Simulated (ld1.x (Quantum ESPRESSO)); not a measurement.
# Fe: generating and testing a PAW potential

Aim: build the potential from the settings below, then test how well it stands in for the atom: other configurations, scattering, ghost states and the plane-wave cutoff that it needs.

Method: ld1.x (Quantum ESPRESSO) 7.5, PBE, scalar-relativistic.

## 1. The atom and the settings

The settings as typed:

```json
{
 "element": "iron (Fe, Z = 26)",
 "type": "PAW",
 "frozen core": "[Ne]",
 "valence charge": "16",
 "reference configuration": "3s2 3p6 3d6 4s2 4p0",
 "partial waves": "3s (bound): rcut 1.15, rcutus 1.40 bohr; 4s (bound): rcut 1.15, rcutus 1.40 bohr; 3p (bound): rcut 1.35, rcutus 1.40 bohr; 4p (bound, empty): rcut 1.35, rcutus 1.40 bohr; 3d (bound): rcut 1.00, rcutus 1.35 bohr; 3d channel at 1.9 Ry: rcut 1.00, rcutus 1.35 bohr; 4f channel at 0.1 Ry: rcut 1.05, rcutus 1.15 bohr; 4f channel at 1.35 Ry: rcut 1.05, rcutus 1.15 bohr",
 "local potential": "all-electron potential smoothed inside 0.90 bohr (lloc = -1)",
 "core correction": "not asked for",
 "augmentation charge": "BESSEL, radius 1.00 bohr"
}
```

The nodes and maxima of the atom's own shells, from an earlier all-electron run, set the scale for the radii.

All-electron outer shells of the reference configuration (PBE, scalar-relativistic, ld1.x):

```
shell  level (eV)  outermost node (bohr)  outermost maximum (bohr)
   2s     -819.73                   0.08                      0.22
   2p     -698.45                      –                      0.18
   3s      -94.02                   0.33                      0.70
   3p      -60.04                   0.30                      0.72
   3d       -7.50                      –                      0.71
   4s       -5.29                   1.00                      2.41
   4p       -1.33                   1.10                      3.33
```

## 2. The generation run

Input file Fe.in:

```
 &input
   title='Fe', zed=26., rel=1, dft='PBE', iswitch=3,
   config='[Ar] 3d6 4s2 4p0 4f-2',
   nld=4, rlderiv=1.55, eminld=-9.0, emaxld=5.0, deld=0.04
 /
 &inputp
   pseudotype=3, lpaw=.true., tm=.true., lloc=-1, rcloc=0.90,
   nlcc=.false.,
   which_augfun='BESSEL', rmatch_augfun=1.00,
   file_pseudopw='Fe.UPF', file_wfcaegen='ae.wfc', file_wfcncgen='nc.wfc', file_beta='beta', file_chi='chi', file_wfcusgen='us.wfc'
 /
8
3S  1  0   2.00   0.00  1.15  1.40  0.0
4S  2  0   2.00   0.00  1.15  1.40  0.0
3P  2  1   6.00   0.00  1.35  1.40  0.0
4P  3  1   0.00   0.00  1.35  1.40  0.0
3D  3  2   6.00   0.00  1.00  1.35  0.0
3D  3  2   0.00   1.90  1.00  1.35  0.0
4F  4  3  -2.00   0.10  1.05  1.15  0.0
4F  4  3  -2.00   1.35  1.05  1.15  0.0
 &test
   configts(1)='3s2 3p6 3d6 4s2 4p0'
 /
```

Launch:

```sh
$ ld1.x < Fe.in > Fe.out
```

What the program wrote to Fe.out (without the banner and most projector matrices):

```text
     Program LD1 v.7.5
     --------------------------- All-electron run ----------------------------

     Fe
     scalar relativistic calculation

     atomic number is 26.00
     dft =PBE   lsd =0 sic =0 latt =0  beta=0.20 tr2=1.0E-14
     Exchange-correlation= PBE
                           (   1   4   3   4   0   0   0)
     mesh =1191 r(mesh) = 101.18024 a.u. xmin = -7.00 dx = 0.01250
     1 Ry =  13.60569312 eV, c = 137.03599908

     n l     nl                  e(Ry)          e(Ha)          e(eV)
     1 0     1S 1( 2.00)      -514.4115      -257.2057     -6998.9247
     2 0     2S 1( 2.00)       -60.2488       -30.1244      -819.7264
     2 1     2P 1( 6.00)       -51.3354       -25.6677      -698.4539
     3 0     3S 1( 2.00)        -6.9102        -3.4551       -94.0175
     3 1     3P 1( 6.00)        -4.4131        -2.2065       -60.0427
     3 2     3D 1( 6.00)        -0.5516        -0.2758        -7.5048
     4 0     4S 1( 2.00)        -0.3889        -0.1945        -5.2918
     4 1     4P 1( 0.00)        -0.0974        -0.0487        -1.3253

     final scf error:  5.6E-15 reached in  30 iterations

     Etot =   -2544.902313 Ry,   -1272.451157 Ha,  -34625.159902 eV

     Ekin =    2575.339029 Ry,    1287.669514 Ha,   35039.272513 eV
     Encl =   -6085.383349 Ry,   -3042.691675 Ha,  -82795.858387 eV
     Eh   =    1076.231767 Ry,     538.115884 Ha,   14642.879154 eV
     Exc  =    -111.089760 Ry,     -55.544880 Ha,   -1511.453182 eV

     normalization and overlap integrals

     s(1S/1S) =  1.000000  <r> =   0.0585  <r2> =    0.0046  r(max) =   0.0385
     s(2S/2S) =  1.000000  <r> =   0.2669  <r2> =    0.0841  r(max) =   0.2213
     s(2P/2P) =  1.000000  <r> =   0.2355  <r2> =    0.0682  r(max) =   0.1790
     s(3S/3S) =  1.000000  <r> =   0.8106  <r2> =    0.7587  r(max) =   0.6990
     s(3P/3P) =  1.000000  <r> =   0.8577  <r2> =    0.8683  r(max) =   0.7167
     s(3D/3D) =  1.000000  <r> =   1.1409  <r2> =    1.7649  r(max) =   0.7078
     s(4S/4S) =  1.000000  <r> =   2.9886  <r2> =   10.4166  r(max) =   2.4095
     s(4P/4P) =  1.000000  <r> =   4.4716  <r2> =   24.1571  r(max) =   3.3348

     ------------------------ End of All-electron run ------------------------

     --------------------- Generating PAW atomic setup --------------------

      Generating local potential from pseudized AE potential:
      Matching radius rcloc =   0.9000

      Local pseudo, rcloc= 0.898 Estimated cut-off energy=    30.65 Ry

      Computing core charge for PAW:

       r > 0.39 : true rho core
       r < 0.39 : rho core = a sin(br)/r    a=  47.09  b=   6.70

      Integrated core pseudo-charge :   3.73
      Wfc-us  3S rcutus= 1.408  Estimated cut-off energy=    27.63 Ry
      Wfc-us  4S rcutus= 1.408  Estimated cut-off energy=    56.75 Ry
      Wfc-us  3P rcutus= 1.408  Estimated cut-off energy=    42.49 Ry
      Wfc-us  4P rcutus= 1.408  Estimated cut-off energy=    79.24 Ry
      Wfc-us  3D rcutus= 1.339  Estimated cut-off energy=    64.23 Ry
      Wfc-us  3D rcutus= 1.339  Estimated cut-off energy=   102.14 Ry
      Wfc-us  4F rcutus= 1.152  Estimated cut-off energy=   105.02 Ry
      Wfc-us  4F rcutus= 1.152  Estimated cut-off energy=   105.95 Ry

     Required augmentation: BESSEL   radius:    1.000000
     Suggested rho cutoff for augmentation: 153.24 Ry

     Estimated PAW energy = -328.605784 Ryd

     The PAW screened D coefficients
    10.63498     6.61139     0.00000     0.00000     0.00000     0.00000
     0.00000     0.00000
     6.61139     3.19831     0.00000     0.00000     0.00000     0.00000
     0.00000     0.00000
     0.00000     0.00000    -0.42348     0.79591     0.00000     0.00000
     0.00000     0.00000
     0.00000     0.00000     0.79591     0.22562     0.00000     0.00000
     0.00000     0.00000
     0.00000     0.00000     0.00000     0.00000    -1.05125    -0.50372
     0.00000     0.00000
     0.00000     0.00000     0.00000     0.00000    -0.50372    -0.40767
     0.00000     0.00000
     0.00000     0.00000     0.00000     0.00000     0.00000     0.00000
    -0.02908    -0.03305
     0.00000     0.00000     0.00000     0.00000     0.00000     0.00000
    -0.03305    -0.03656

     The PAW descreened D coefficients (US)
     6.90897     0.81722     0.00000     0.00000     0.00000     0.00000
     0.00000     0.00000
     0.81722    -0.30802     0.00000     0.00000     0.00000     0.00000
     0.00000     0.00000
     0.00000     0.00000     7.20961    -0.39130     0.00000     0.00000
     0.00000     0.00000
     0.00000     0.00000    -0.39130    -0.68125     0.00000     0.00000
     0.00000     0.00000
     0.00000     0.00000     0.00000     0.00000     7.07029     4.52283
     0.00000     0.00000
     0.00000     0.00000     0.00000     0.00000     4.52283     2.68931
     0.00000     0.00000
     0.00000     0.00000     0.00000     0.00000     0.00000     0.00000
    -0.13483    -0.13084
     0.00000     0.00000     0.00000     0.00000     0.00000     0.00000
    -0.13084    -0.12555

     ------------------- End of pseudopotential generation -------------------

     [... the all-electron block is printed once more ...]


     Computing logarithmic derivative in   1.54600
     Computing logarithmic derivative in   1.54600
     Computing the partial wave expansion
     R is outside the sphere for l=    0 j= 0.00
     R is outside the sphere for l=    0 j= 0.00
     R is outside the sphere for l=    1 j= 0.00
     R is outside the sphere for l=    1 j= 0.00
     R is outside the sphere for l=    2 j= 0.00
     R is outside the sphere for l=    2 j= 0.00
     R is outside the sphere for l=    3 j= 0.00
     R is outside the sphere for l=    3 j= 0.00

     ---------------------- Testing the pseudopotential ----------------------

     Fe
     scalar relativistic calculation

     atomic number is 26.00   valence charge is 16.00
     dft = SLA  PW   PBX  PBC   lsd =0 sic =0 latt =0  beta=0.20 tr2=1.0E-14
     mesh =1191 r(mesh) = 101.18024 xmin = -7.00 dx = 0.01250

     n l     nl             e AE (Ry)        e PS (Ry)    De AE-PS (Ry)
     1 0     3S   1( 2.00)       -6.91016       -6.91012       -0.00004
     2 1     3P   1( 6.00)       -4.41305       -4.41302       -0.00003
     3 2     3D   1( 6.00)       -0.55159       -0.55157       -0.00002
     2 0     4S   1( 2.00)       -0.38894       -0.38893       -0.00001
     3 1     4P   1( 0.00)       -0.09741       -0.09741       -0.00000

     eps = 2.4E-15  iter =  6

     Etot =   -2544.902313 Ry,   -1272.451157 Ha,  -34625.159902 eV
     Etotps =  -328.605785 Ry,    -164.302892 Ha,   -4470.909467 eV

     Ekin =     280.099796 Ry,     140.049898 Ha,    3810.951869 eV
     Encl =    -708.446774 Ry,    -354.223387 Ha,   -9638.909400 eV
     Ehrt =     210.831056 Ry,     105.415528 Ha,    2868.502642 eV
     Ecxc =    -111.089863 Ry,     -55.544931 Ha,   -1511.454578 eV

     ---------------------- End of pseudopotential test ----------------------
```

Run time: 2.2 s. Hardware: 1 thread of Neoverse-V1, shared host. (Generation and the later configuration tests together.)

Partial waves on a coarse radial grid (AE all-electron, PS pseudo):

```
r (bohr)    3s AE   3s PS
   0.070   0.0686  0.2185
   0.140  -0.5559  0.4295
   0.210  -0.6231  0.6259
   0.280  -0.3018  0.8012
   0.350   0.1467  0.9503
   0.420   0.5648  1.0693
   0.490   0.8865  1.1558
   0.560   1.0976  1.2090
   0.630   1.2089  1.2297
   0.700   1.2415  1.2202
   0.770   1.2169  1.1840
   0.840   1.1545  1.1256
   0.910   1.0695  1.0502
   0.980   0.9730  0.9630
   1.050   0.8729  0.8695
   1.120   0.7746  0.7746
   1.190   0.6814  0.6823
   1.260   0.5951  0.5957
   1.330   0.5167  0.5168
   1.400   0.4464  0.4464
   1.470   0.3842  0.3842
   1.540   0.3294  0.3294
   1.610   0.2817  0.2817
   1.680   0.2402  0.2402
   1.750   0.2045  0.2045
   1.820   0.1737  0.1737
```

## 3. Transferability test

Input file Fe.test.in:

```
 &input
   title='Fe', zed=26., rel=1, dft='PBE', iswitch=2,
   config='[Ar] 3d6 4s2 4p0 4f-2'
 /
 &test
   file_pseudo='Fe.UPF', nconf=8,
   configts(1)='3s2 3p6 3d6 4s2 4p0',
   configts(2)='3s2 3p6 3d6 4s1 4p0',
   configts(3)='3s2 3p6 3d6 4s0 4p0',
   configts(4)='3s2 3p6 3d5 4s0 4p0',
   configts(5)='3s2 3p6 3d5 4s2 4p1',
   configts(6)='3s2 3p6 3d6.5 4s1.5 4p0',
   configts(7)='3s2 3p6 3d6 4s0 4p1',
   configts(8)='3s2 3p5 3d6 4s2 4p0'
 /
```

Launch:

```sh
$ ld1.x < Fe.test.in > Fe.test.out
```

Fe.test.out, the pseudopotential blocks:

```text
     ---------------------- Testing the pseudopotential ----------------------

     Fe
     scalar relativistic calculation

     atomic number is 26.00   valence charge is 16.00
     dft =SLA  PW   PBX  PBC   lsd =0 sic =0 latt =0  beta=0.20 tr2=1.0E-14
     mesh =1191 r(mesh) = 101.18024 xmin = -7.00 dx = 0.01250

     n l     nl             e AE (Ry)        e PS (Ry)    De AE-PS (Ry)
     1 0     3S   1( 2.00)       -6.91016       -6.91012       -0.00004
     2 1     3P   1( 6.00)       -4.41305       -4.41302       -0.00003
     3 2     3D   1( 6.00)       -0.55159       -0.55157       -0.00002
     2 0     4S   1( 2.00)       -0.38894       -0.38893       -0.00001
     3 1     4P   1( 0.00)       -0.09741       -0.09741       -0.00000

     eps = 2.4E-15  iter =  6

     Etot =   -2544.902313 Ry,   -1272.451157 Ha,  -34625.159902 eV
     Etotps =  -328.605785 Ry,    -164.302892 Ha,   -4470.909467 eV

     Ekin =     280.099796 Ry,     140.049898 Ha,    3810.951869 eV
     Encl =    -708.446774 Ry,    -354.223387 Ha,   -9638.909400 eV
     Ehrt =     210.831056 Ry,     105.415528 Ha,    2868.502642 eV
     Ecxc =    -111.089863 Ry,     -55.544931 Ha,   -1511.454578 eV

     ---------------------- End of pseudopotential test ----------------------

     ---------------------- Testing the pseudopotential ----------------------

     Fe
     [...]
     n l     nl             e AE (Ry)        e PS (Ry)    De AE-PS (Ry)
     1 0     3S   1( 2.00)       -7.53679       -7.53701        0.00022
     2 1     3P   1( 6.00)       -5.04068       -5.04090        0.00022
     3 2     3D   1( 6.00)       -1.17273       -1.17284        0.00011
     2 0     4S   1( 1.00)       -0.90612       -0.90608       -0.00004
     3 1     4P   1( 0.00)       -0.53939       -0.53940        0.00001

     eps = 3.5E-15  iter = 10

     Etot =   -2544.260749 Ry,   -1272.130374 Ha,  -34616.430970 eV
     Etotps =  -327.964180 Ry,    -163.982090 Ha,   -4462.179988 eV
     dEtot_ae =       0.641565 Ry
     dEtot_ps =       0.641605 Ry,   Delta E=      -0.000040 Ry

     [...]
     ---------------------- End of pseudopotential test ----------------------

     ---------------------- Testing the pseudopotential ----------------------

     Fe
     [...]
     n l     nl             e AE (Ry)        e PS (Ry)    De AE-PS (Ry)
     1 0     3S   1( 2.00)       -8.26651       -8.26711        0.00059
     2 1     3P   1( 6.00)       -5.77068       -5.77127        0.00059
     3 2     3D   1( 6.00)       -1.89018       -1.89050        0.00032
     2 0     4S   1( 0.00)       -1.48462       -1.48451       -0.00012
     3 1     4P   1( 0.00)       -1.05088       -1.05101        0.00013

     eps = 8.8E-15  iter = 14

     Etot =   -2543.069838 Ry,   -1271.534919 Ha,  -34600.227810 eV
     Etotps =  -326.773239 Ry,    -163.386619 Ha,   -4445.976407 eV
     dEtot_ae =       1.832475 Ry
     dEtot_ps =       1.832546 Ry,   Delta E=      -0.000071 Ry

     [...]
     ---------------------- End of pseudopotential test ----------------------

     ---------------------- Testing the pseudopotential ----------------------

     Fe
     [...]
     n l     nl             e AE (Ry)        e PS (Ry)    De AE-PS (Ry)
     1 0     3S   1( 2.00)       -9.64074       -9.63961       -0.00113
     2 1     3P   1( 6.00)       -7.12652       -7.12545       -0.00107
     3 2     3D   1( 5.00)       -3.17627       -3.17537       -0.00091
     2 0     4S   1( 0.00)       -2.30054       -2.30060        0.00006
     3 1     4P   1( 0.00)       -1.77381       -1.77531        0.00150

     eps = 6.5E-15  iter = 21

     Etot =   -2540.554477 Ry,   -1270.277238 Ha,  -34566.004573 eV
     Etotps =  -324.257928 Ry,    -162.128964 Ha,   -4411.753858 eV
     dEtot_ae =       4.347837 Ry
     dEtot_ps =       4.347857 Ry,   Delta E=      -0.000021 Ry

     [...]
     ---------------------- End of pseudopotential test ----------------------

     ---------------------- Testing the pseudopotential ----------------------

     Fe
     [...]
     n l     nl             e AE (Ry)        e PS (Ry)    De AE-PS (Ry)
     1 0     3S   1( 2.00)       -7.47000       -7.46806       -0.00194
     2 1     3P   1( 6.00)       -4.95814       -4.95627       -0.00187
     3 2     3D   1( 5.00)       -1.03667       -1.03526       -0.00141
     2 0     4S   1( 2.00)       -0.55032       -0.55031       -0.00001
     3 1     4P   1( 1.00)       -0.19301       -0.19298       -0.00003

     eps = 8.3E-15  iter = 24

     Etot =   -2544.259401 Ry,   -1272.129701 Ha,  -34616.412636 eV
     Etotps =  -327.963407 Ry,    -163.981703 Ha,   -4462.169467 eV
     dEtot_ae =       0.642912 Ry
     dEtot_ps =       0.642378 Ry,   Delta E=       0.000534 Ry

     [...]
     ---------------------- End of pseudopotential test ----------------------

     ---------------------- Testing the pseudopotential ----------------------

     Fe
     [...]
     n l     nl             e AE (Ry)        e PS (Ry)    De AE-PS (Ry)
     1 0     3S   1( 2.00)       -6.72872       -6.72906        0.00034
     2 1     3P   1( 6.00)       -4.23729       -4.23763        0.00034
     3 2     3D   1( 6.50)       -0.40285       -0.40298        0.00013
     2 0     4S   1( 1.50)       -0.34832       -0.34825       -0.00007
     3 1     4P   1( 0.00)       -0.07918       -0.07920        0.00001

     eps = 6.3E-15  iter = 11

     Etot =   -2544.955774 Ry,   -1272.477887 Ha,  -34625.887277 eV
     Etotps =  -328.659265 Ry,    -164.329632 Ha,   -4471.637101 eV
     dEtot_ae =      -0.053461 Ry
     dEtot_ps =      -0.053480 Ry,   Delta E=       0.000019 Ry

     [...]
     ---------------------- End of pseudopotential test ----------------------

     ---------------------- Testing the pseudopotential ----------------------

     Fe
     [...]
     n l     nl             e AE (Ry)        e PS (Ry)    De AE-PS (Ry)
     1 0     3S   1( 2.00)       -7.64621       -7.64648        0.00027
     2 1     3P   1( 6.00)       -5.15004       -5.15031        0.00027
     3 2     3D   1( 6.00)       -1.27677       -1.27685        0.00008
     2 0     4S   1( 0.00)       -0.97030       -0.97010       -0.00019
     3 1     4P   1( 1.00)       -0.59405       -0.59404       -0.00001

     eps = 2.3E-15  iter = 12

     Etot =   -2543.889274 Ry,   -1271.944637 Ha,  -34611.376803 eV
     Etotps =  -327.592799 Ry,    -163.796400 Ha,   -4457.127094 eV
     dEtot_ae =       1.013039 Ry
     dEtot_ps =       1.012986 Ry,   Delta E=       0.000053 Ry

     [...]
     ---------------------- End of pseudopotential test ----------------------

     ---------------------- Testing the pseudopotential ----------------------

     Fe
     [...]
     n l     nl             e AE (Ry)        e PS (Ry)    De AE-PS (Ry)
     1 0     3S   1( 2.00)       -8.09543       -8.09421       -0.00123
     2 1     3P   1( 5.00)       -5.58243       -5.58146       -0.00098
     3 2     3D   1( 6.00)       -1.64301       -1.64151       -0.00150
     2 0     4S   1( 2.00)       -1.04118       -1.04139        0.00021
     3 1     4P   1( 0.00)       -0.62827       -0.62845        0.00018

     eps = 9.4E-15  iter = 14

     Etot =   -2539.928009 Ry,   -1269.964004 Ha,  -34557.481041 eV
     Etotps =  -323.630409 Ry,    -161.815205 Ha,   -4403.216037 eV
     dEtot_ae =       4.974305 Ry
     dEtot_ps =       4.975375 Ry,   Delta E=      -0.001071 Ry

     [...]
     ---------------------- End of pseudopotential test ----------------------
```

Excitation and ionisation energies from 3s2 3p6 3d6 4s2 4p0, with the error of the potential.

| valence configuration | charge | ΔE all-electron (eV) | error AE − PS (meV) |
| --- | --- | --- | --- |
| 3s2 3p6 3d6 4s1 4p0 | +1 | 8.729 | -0.5 |
| 3s2 3p6 3d6 4s0 4p0 | +2 | 24.932 | -1.0 |
| 3s2 3p6 3d5 4s0 4p0 | +3 | 59.155 | -0.3 |
| 3s2 3p6 3d5 4s2 4p1 | 0 | 8.747 | +7.3 |
| 3s2 3p6 3d6.5 4s1.5 4p0 | 0 | -0.727 | +0.3 |
| 3s2 3p6 3d6 4s0 4p1 | +1 | 13.783 | +0.7 |
| 3s2 3p5 3d6 4s2 4p0 | +1 | 67.679 | -15 |

## 4. Logarithmic derivatives

Taken from the files of the generation run. The phase is arctan(r·u′/u) with u = r·R, unwrapped, with energies in Ry. A pole is an energy at which the radial function vanishes at the test radius. The pseudo phase is shifted by a multiple of π to meet the all-electron one at the reference energy. Levels narrower than the energy grid can be missing from the poles. Left out: p, f, where the overlap operator is not positive , so their phases aren't trusted. The last column is the largest difference on the grid between −1 and +1 Ry.

| channel | radius (bohr) | reference (Ry) | poles AE | poles PS | window around the reference with phases within 0.05 rad (Ry) | largest difference near zero (rad) |
| --- | --- | --- | --- | --- | --- | --- |
| s | 1.55 | -0.39 | -6.38 | -6.38 | the whole range | 0.000 |
| d | 1.55 | -0.55 | 0.63 | 0.63 | the whole range | 0.000 |

Phases (rad) along the scan:

```
E (Ry)    s AE    s PS    d AE    d PS
 -9.00   1.230   1.230   1.354   1.354
 -8.52   1.172   1.172   1.348   1.348
 -8.04   1.048   1.048   1.341   1.341
 -7.56   0.596   0.596   1.333   1.333
 -7.08  -1.026  -1.026   1.325   1.324
 -6.60  -1.497  -1.497   1.315   1.315
 -6.12  -1.626  -1.626   1.304   1.304
 -5.64  -1.688  -1.688   1.291   1.291
 -5.16  -1.728  -1.728   1.276   1.276
 -4.68  -1.758  -1.758   1.259   1.258
 -4.20  -1.784  -1.784   1.237   1.237
 -3.72  -1.808  -1.808   1.209   1.209
 -3.24  -1.831  -1.831   1.172   1.172
 -2.76  -1.855  -1.855   1.120   1.119
 -2.28  -1.881  -1.881   1.038   1.037
 -1.80  -1.910  -1.910   0.888   0.888
 -1.32  -1.944  -1.944   0.545   0.545
 -0.84  -1.983  -1.983  -0.318  -0.318
 -0.36  -2.031  -2.031  -1.112  -1.112
  0.12  -2.091  -2.091  -1.420  -1.420
  0.60  -2.169  -2.169  -1.564  -1.564
  1.08  -2.273  -2.273  -1.651  -1.651
  1.56  -2.417  -2.418  -1.714  -1.714
  2.04  -2.620  -2.621  -1.766  -1.766
  2.52  -2.898  -2.901  -1.815  -1.815
  3.00  -3.239  -3.243  -1.866  -1.866
  3.48  -3.578  -3.583  -1.922  -1.922
  3.96  -3.854  -3.859  -1.989  -1.990
  4.44  -4.054  -4.059  -2.073  -2.075
  4.92  -4.196  -4.201  -2.188  -2.192
```

## 5. Plane-wave convergence, by spherical Bessel functions

This step uses the generator's waves and projectors in a separate script. Basis: spherical Bessel functions vanishing at 20 bohr, q² up to the cutoff; potential fixed at the reference.

No cutoffs are read. The overlap operator is not positive in p, f (lowest eigenvalue -3.148), so the test is not defined there. The ghost test is not conclusive.

## 6. What came out

```
                                                quantity                             value
                                                 cutoffs                    not determined
                                            bound ghosts                    not determined
                            largest test error (AE − PS)  -15 meV, for 3s2 3p5 3d6 4s2 4p0
largest phase difference near zero energy, channels read                         0.000 rad
         lowest eigenvalue of the overlap (Bessel basis)                        -3.148 (f)
```

What this shows: The overlap operator is not positive definite in p, f, so a plane-wave run would break down once the basis is large enough. By total energies transferability is good: the largest error is 15 meV on 67.7 eV, for 3s2 3p5 3d6 4s2 4p0. No cutoffs are read. Ghosts could not be judged. Near zero energy the phases of the channels with partial waves that could be evaluated agree within 0.001 rad.
